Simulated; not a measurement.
**BPb: structure types compared**

Aim: relax 2 candidate structures of BPb by the same steps and rank them by energy.


Computed with an electronic-structure code (DFT PBE, scalar-relativistic, plane waves, PAW, unless a step's input says otherwise).

### Step 1. The starting structure

Symmetry: P6_3mc, No. 186, hexagonal system. The conventional cell has a = 3.897 Å, b = 3.897 Å, c = 6.241 Å, α = 90.00°, β = 90.00°, γ = 120.00°. B (site symmetry 3m) has 4 Pb at 2.37 to 2.38 Å as nearest neighbours. Pb (site symmetry 3m) is surrounded by 4 B at 2.37 to 2.38 Å.

Structure file:

```
B Pb
1.0
     3.89735    0.00000    0.00000
    -1.94867    3.37520    0.00000
     0.00000    0.00000    6.24147
B Pb
2 2
Direct
  0.33333 0.66667 0.00000
  0.66667 0.33333 0.50000
  0.33333 0.66667 0.38210
  0.66667 0.33333 0.88210
```

This is candidate A: wurtzite type (P6_3mc, No. 186).

### Step 2. Probe: one point at the start (candidate A)

input.yaml reads:

```yaml
crystal:
  lattice:
    - [3.8973472713, 0.0, 0.0]
    - [-1.9486736356, 3.3752017443, 0.0]
    - [0.0, 0.0, 6.241467254]
  atoms:
    - { symbol: B, position: [0.3333333333, 0.6666666667, 0.0] }
    - { symbol: B, position: [0.6666666667, 0.3333333333, 0.5] }
    - { symbol: Pb, position: [0.3333333333, 0.6666666667, 0.3821] }
    - { symbol: Pb, position: [0.6666666667, 0.3333333333, 0.8821] }
basis:
  ecutwfc: 420
kpoints:
  mp_grid: { grid: [6, 6, 4] }
hamiltonian:
  xc: pbe
scf:
  occupations: { method: gaussian, width: 0.1 }
  lower_state_search: "off"
output:
  forces: true
  stress: true
  eigenvalues: true
```

Command:

```sh
$ dft run input.yaml --threads 1 --pin off --max-ram 2560MiB --backend cpu --events-out ev --progress --plain --runs-dir out
```

The log of the run (excerpt; [...] marks lines left out):

```text
Warning: RAYON_NUM_THREADS=1 ignored (pool sized by the plan → 1); use --threads N
[...]
Pseudopotentials: kind: paw
Pseudopotential: B, paw, valence charge 3, recommended cutoff 420 eV (normal), B.paw
Pseudopotential: Pb, paw, valence charge 14, recommended cutoff 420 eV (normal), Pb.paw
Functional definition: PBE
[...]
Crystal: 4 atoms, lattice volume = 82.102 Å³
Basis set: ecut = 420 eV, 1641 PW (Γ), exchange–correlation on 54×54×90 points (8 copies of the dense FFT grid, shifted against one another)
Bands: 21, of which v1, the nominal top of the filled ones, is band 17 counted from 1 (16 counted from 0)
Symmetry: 12 space group operations
Space group: P63mc (ITA 186), of the structure as read, at distance tolerance 4.3e-5 Å
[...]
Entropy (-TS):   -0.018059 eV (-4.515 meV/atom)
Fermi energy:    8.494840 eV
[...]
--- Forces (eV/Å), atoms counted from 1 ---
  atom   1  B      0.00000000     0.00000000     0.15979100
  atom   2  B     -0.00000000     0.00000000     0.15979100
  atom   3  Pb     0.00000000    -0.00000000    -0.15979430
  atom   4  Pb     0.00000000     0.00000000    -0.15979430
[...]
--- Stress (GPa, compression-positive) ---
        1.082546      -0.000000      -0.000000
       -0.000000       1.082546      -0.000000
       -0.000000      -0.000000       3.747108
  P = ⅓ Tr σ = 1.9707 GPa (19.707 kbar)
--- Band table (eV; the first three rows and the last of 21) ---
  k-point 0: bands = ["-7.7196", "-7.6775", "-7.6775", "-7.6775", "-7.6480", "-7.6480", "-7.5350", "-7.5350", "-7.4559", "-7.4559", "-3.0183", "-0.3474", "2.8707", "8.8102", "8.8102", "10.4437", "10.4437", "10.4889", "10.6542", "11.4063", "13.7300"]
[...]
```

Run time: 2.6 s. Hardware: 1 thread of Arm Neoverse V2, shared host; peak memory 0.3 GiB.

From the probe: pressure 2.0 GPa, largest force 0.16 eV/Å, gap on this mesh none (metal). By this gap the next run takes a mesh of 12×12×8.

(Continued in part 2 of 4.)
